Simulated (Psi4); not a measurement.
**A workflow on Si2H4F2 (SMILES F[SiH2][SiH2]F)**

Wanted: a structure relaxation (singlet Si2H4F2, wB97X-D/def2-SVPD), then the energy (doublet [Si2H4F2]+, U-wB97X-D/def2-SVPD), then a geometry optimisation (doublet [Si2H4F2]+, U-wB97X-D/def2-SVPD), then the energy (doublet [Si2H4F2]−, U-wB97X-D/def2-SVPD), then a geometry optimisation (doublet [Si2H4F2]−, U-wB97X-D/def2-SVPD) of F2H4Si2. 

The results are computed with Psi4 1.11.

### Step 1. The structure to begin with

Si2H4F2: 8 atoms, total charge 0, spin state singlet. SMILES: `F[SiH2][SiH2]F`. Geometry: relaxed at PBE0-D4/def2-TZVP. This is one conformer, not always the lowest. The run starts from this shape.

Bond lengths: F1–Si2 1.605 Å, Si2–Si3 2.350 Å, Si3–F4 1.605 Å, Si2–H5 1.485 Å, Si2–H6 1.487 Å, Si3–H7 1.487 Å, Si3–H8 1.485 Å. Some angles: F1–Si2–Si3 110.4°, Si2–Si3–F4 110.4°, F1–Si2–H5 108.0°, F1–Si2–H6 108.1°, Si3–Si2–H5 111.7°, Si3–Si2–H6 109.2°, Si2–Si3–H7 109.2°, Si2–Si3–H8 111.7°, F4–Si3–H7 108.1°, F4–Si3–H8 108.0°.

### Step 2. A structure relaxation at wB97X-D/def2-SVPD (density fitting) (run 1)

File f2h4si2.xyz:

```xyz
8
F2H4Si2
F     -1.934800     1.205800    -0.274500
Si    -0.357800     1.128100     0.012400
Si     0.358600    -1.109600     0.044100
F      0.281000    -1.742000    -1.428800
H      0.340100     1.914200    -1.037000
H     -0.099800     1.743700     1.341600
H      1.774800    -1.164000     0.495400
H     -0.477100    -1.941900     0.946800
```

File run.py:

```python
import psi4

psi4.set_memory('1600 MB')
psi4.set_num_threads(1)
psi4.core.set_output_file('output.dat', False)

with open('f2h4si2.xyz') as f:
    atoms = ''.join(f.readlines()[2:])
mol = psi4.geometry('0 1\n' + atoms + 'symmetry c1')

options = {'basis': 'def2-SVPD', 'reference': 'rks'}
psi4.set_options(options)

result, w = psi4.optimize("wb97x-d", return_wfn=True)
print(f'total energy {result:.8f} hartree = {result * 27.211386:.5f} eV')
mol.save_xyz_file('final.xyz', False)
```

Command:

```bash
$ python run.py
```

output.dat:

```text
[...]
  Running in c1 symmetry.
[...]
  Nuclear repulsion =  221.605031983874795
[...]
  Multiplicity = 1
[...]
  Nalpha       = 25
  Nbeta        = 25
[...]
    Number of basis functions: 126
[...]
   @DF-RKS iter   1:  -780.69260216695159   -6.30306e-01   4.14177e-03 DIIS/ADIIS
[...]
   @DF-RKS iter   6:  -780.79124847163985   -3.28555e-11   7.18017e-09 DIIS
[...]
  @DF-RKS Final Energy:  -780.79124847163985
   => Energetics <=
    Nuclear Repulsion Energy =            219.0230993242446971
    One-Electron Energy =               -1519.3217566380869812
    Two-Electron Energy =                 565.6301088614856099
    DFT Exchange-Correlation Energy =     -46.1199557243145648
    Empirical Dispersion Energy =          -0.0027442949685929
    VV10 Nonlocal Energy =                  0.0000000000000000
    Total Energy =                       -780.7912484716398467
[...]
 Multipole Moments:
 ------------------------------------------------------------------------------------
     Multipole            Electronic (a.u.)      Nuclear  (a.u.)        Total (a.u.)
 ------------------------------------------------------------------------------------
 L = 1.  Multiply by 2.5417464519 to convert [e a0] to [Debye]
 Dipole X            :         -2.8741077            3.4785503            0.6044427
 Dipole Y            :         -0.9634450            1.1660633            0.2026183
 Dipole Z            :         -3.0566971            3.6995392            0.6428420
 Magnitude           :                                                    0.9053458
[...]
  -Total Gradient:
     Atom            X                  Y                   Z
    ------   -----------------  -----------------  -----------------
       1        0.000116623333     0.000081617983    -0.000012249546
       2        0.000084936930     0.000041788182     0.000013400174
       3        0.000015972567    -0.000007994316     0.000093800817
       4        0.000000123033    -0.000042438675     0.000136511913
       5        0.000118790055    -0.000030871833    -0.000009725735
       6        0.000105246720     0.000051479377    -0.000000339167
       7        0.000003647410    -0.000014984640     0.000116150050
       8       -0.000031340633     0.000060181383     0.000102744917
[...]
```

The script printed:

```text
Some dependencies such as QCElemental have not yet finished migration to pydantic v2. If issues are encountered please downgrade pydantic or upgrade QCElemental as appropriate
	Previous geometry is closer to target in internal coordinates, so using that one.

	Best geometry has RMS(Delta(q)) = 1.40e-07

	Previous geometry is closer to target in internal coordinates, so using that one.

	Best geometry has RMS(Delta(q)) = 5.46e-09

Optimizer: Optimization complete!
total energy -780.79124847 hartree = -21246.41205 eV
```

It took 1.8 min on 1 thread of AMD EPYC 7R43 (Zen 3), shared host; peak memory 0.99 GiB.

Steps, from the record of the run:

```
step  energy from the first frame kept (eV)  largest force (eV/Å)
   0                                 0.0000                1.3959
   1                                -0.0499                0.4493
   2                                -0.0568                0.0405
   3                                -0.0572                0.0138
   4                                -0.0574                0.0107
   5                                -0.0575                0.0097
   6                                -0.0575                0.0074
```

After the run. Bond lengths: F1–Si2 1.646 Å, Si2–Si3 2.354 Å, Si3–F4 1.646 Å, Si2–H5 1.486 Å, Si2–H6 1.489 Å, Si3–H7 1.489 Å, Si3–H8 1.486 Å. Some angles: F1–Si2–Si3 109.1°, Si2–Si3–F4 109.1°, F1–Si2–H5 107.8°, F1–Si2–H6 107.4°, Si3–Si2–H5 112.0°, Si3–Si2–H6 110.3°, Si2–Si3–H7 110.3°, Si2–Si3–H8 112.0°, F4–Si3–H7 107.4°, F4–Si3–H8 107.8°.

### Step 3. The doublet cation: a single-point energy at U-wB97X-D/def2-SVPD (density fitting) (run 2)

File calc.py:

```python
import psi4

psi4.set_memory('1600 MB')
psi4.set_num_threads(1)
psi4.set_output_file('output.dat', False)

m = psi4.geometry("""
1 2
F
Si 1 1.645997
Si 2 2.35382 1 109.14541
F 3 1.645996 2 109.14544 1 74.90429
H 2 1.486427 1 107.79299 3 121.84906
H 2 1.488976 5 110.03618 1 -116.86565
H 3 1.488977 4 107.43038 2 -119.60245
H 3 1.486428 7 110.03612 4 117.09175
symmetry c1
""")

psi4.set_options({
    'basis': 'def2-SVPD',
    'reference': 'uks',
})

result, w = psi4.energy('wb97x-d', molecule=m, return_wfn=True)
print('E =', round(result, 9))
```

Command:

```bash
$ python calc.py
```

output.dat:

```text
[...]
  Running in c1 symmetry.
[...]
  Nuclear repulsion =  219.023063076971283
[...]
  Multiplicity = 2
[...]
  Nalpha       = 25
  Nbeta        = 24
[...]
    Number of basis functions: 126
[...]
   @DF-UKS iter   1:  -780.27656337189865   -2.96277e-01   4.08134e-03 DIIS/ADIIS
[...]
   @DF-UKS iter  10:  -780.39066267414410   -2.97206e-07   6.19986e-07 DIIS
[...]
   @S^2 Observed:                7.535921883E-01
[...]
    Orbital Energies [Eh]
    ---------------------
    Alpha Occupied:
       1A    -66.585145     2A    -66.585120     3A    -25.043838
       4A    -25.043795     5A     -5.710263     6A     -5.710216
       7A     -4.062715     8A     -4.062174     9A     -4.058518
      10A     -4.058504    11A     -4.054280    12A     -4.054266
      13A     -1.488975    14A     -1.488178    15A     -0.939655
      16A     -0.864062    17A     -0.779277    18A     -0.771720
      19A     -0.771556    20A     -0.756255    21A     -0.754493
      22A     -0.737897    23A     -0.669662    24A     -0.666721
      25A     -0.650001
    Alpha Virtual:
[...]
  @DF-UKS Final Energy:  -780.39066267414410
   => Energetics <=
    Nuclear Repulsion Energy =            219.0230630769712832
    One-Electron Energy =               -1507.4171646271756799
    Two-Electron Energy =                 553.9282818876283727
    DFT Exchange-Correlation Energy =     -45.9220987163476195
    Empirical Dispersion Energy =          -0.0027442952205126
    VV10 Nonlocal Energy =                  0.0000000000000000
    Total Energy =                       -780.3906626741440959
[...]
 Multipole Moments:
 ------------------------------------------------------------------------------------
     Multipole            Electronic (a.u.)      Nuclear  (a.u.)        Total (a.u.)
 ------------------------------------------------------------------------------------
 L = 1.  Multiply by 2.5417464519 to convert [e a0] to [Debye]
 Dipole X            :          2.0813665           -3.1683409           -1.0869744
 Dipole Y            :         -0.8911551            1.3565388            0.4653837
 Dipole Z            :         -2.5668307            3.9074335            1.3406027
 Magnitude           :                                                    1.7875433
[...]
```

Standard output:

```text
E = -780.390662674
```

It took 23 s on 1 thread of AMD EPYC 7R43 (Zen 3), shared host; peak memory 0.91 GiB.

### Step 4. The doublet cation: a geometry optimisation at U-wB97X-D/def2-SVPD (density fitting) (run 3)

File f2h4si2.xyz:

```xyz
8
F2H4Si2
F     -1.982227     1.181921    -0.215997
Si    -0.351948     1.131935     0.005355
Si     0.352451    -1.113555     0.050792
F      0.334442    -1.716073    -1.480858
H      0.280675     1.891338    -1.104853
H     -0.058162     1.792019     1.307288
H      1.752207    -1.205938     0.549991
H     -0.541867    -1.960683     0.882680
```

File calc.py:

```python
import psi4

psi4.set_memory('1600 MB')
psi4.set_num_threads(1)
psi4.set_output_file('psi4.out', False)

with open('f2h4si2.xyz') as f:
    atoms = ''.join(f.readlines()[2:])
geom = psi4.geometry('1 2\n' + atoms + 'symmetry c1')

options = {'basis': 'def2-SVPD', 'reference': 'uks', 'geom_maxiter': 50}
psi4.set_options(options)

e_tot = psi4.optimize("wb97x-d")
print('E =', round(e_tot, 9))
geom.save_xyz_file('final.xyz', False)
```

Command:

```bash
$ python calc.py
```

psi4.out:

```text
[...]
  Running in c1 symmetry.
[...]
  Nuclear repulsion =  219.023068064294677
[...]
  Multiplicity = 2
[...]
  Nalpha       = 25
  Nbeta        = 24
[...]
    Number of basis functions: 126
[...]
   @DF-UKS iter   1:  -780.27656335398547   -2.96277e-01   4.08134e-03 ADIIS/DIIS
[...]
   @DF-UKS iter   8:  -780.42555197582874   -8.07177e-12   2.89719e-09 DIIS
[...]
   @S^2 Observed:                7.516984378E-01
[...]
  @DF-UKS Final Energy:  -780.42555197582874
   => Energetics <=
    Nuclear Repulsion Energy =            216.7045203783534078
    One-Electron Energy =               -1503.1981413898092796
    Two-Electron Energy =                 552.0114497581806745
    DFT Exchange-Correlation Energy =     -45.9405404351802886
    Empirical Dispersion Energy =          -0.0028402873732203
    VV10 Nonlocal Energy =                  0.0000000000000000
    Total Energy =                       -780.4255519758287392
[...]
 Multipole Moments:
 ------------------------------------------------------------------------------------
     Multipole            Electronic (a.u.)      Nuclear  (a.u.)        Total (a.u.)
 ------------------------------------------------------------------------------------
 L = 1.  Multiply by 2.5417464519 to convert [e a0] to [Debye]
 Dipole X            :         -2.2821085            3.5051898            1.2230813
 Dipole Y            :         -0.7649983            1.1749939            0.4099956
 Dipole Z            :         -2.4270890            3.7278716            1.3007826
 Magnitude           :                                                    1.8319552
[...]
  -Total Gradient:
     Atom            X                  Y                   Z
    ------   -----------------  -----------------  -----------------
       1       -0.000228288835    -0.000153200579    -0.000128399311
       2       -0.000289526106    -0.000073310535    -0.000133793338
       3       -0.000117336743    -0.000063090902    -0.000298890527
       4       -0.000142746941     0.000028825159    -0.000266214363
       5       -0.000296946598     0.000035015040    -0.000104945706
       6       -0.000223957293    -0.000132942600    -0.000114594060
       7       -0.000124091094     0.000016278738    -0.000255552485
       8       -0.000056795143    -0.000153588694    -0.000271301573
[...]
```

The script printed:

```text
Optimizer: Optimization complete!
E = -780.425551976
```

It took 4.4 min on 1 thread of AMD EPYC 7R43 (Zen 3), shared host; peak memory 1 GiB.

Steps, from the record of the run:

```
step  energy from the first frame kept (eV)  largest force (eV/Å)
   0                                 0.0000                4.2619
   1                                -0.6929                2.1494
   2                                -0.9103                0.3647
   3                                -0.9343                0.3059
   4                                -0.9456                0.0863
   5                                -0.9482                0.0297
   6                                -0.9491                0.0191
   7                                -0.9495                0.0307
   8                                -0.9494                0.0237
   9                                -0.9494                0.0168
```

After the run. Bond lengths: F1–Si2 1.602 Å, Si3–F4 1.602 Å, Si2–H5 1.474 Å, Si2–H6 1.476 Å, Si3–H7 1.476 Å, Si3–H8 1.474 Å. Angles: F1–Si2–H5 113.9°, F1–Si2–H6 113.4°, F4–Si3–H7 113.4°, F4–Si3–H8 113.9°, H5–Si2–H6 124.2°, H7–Si3–H8 124.2°. A long bond or contact: Si2–Si3 2.688 Å.

(Part 1 of 2 ends here.)
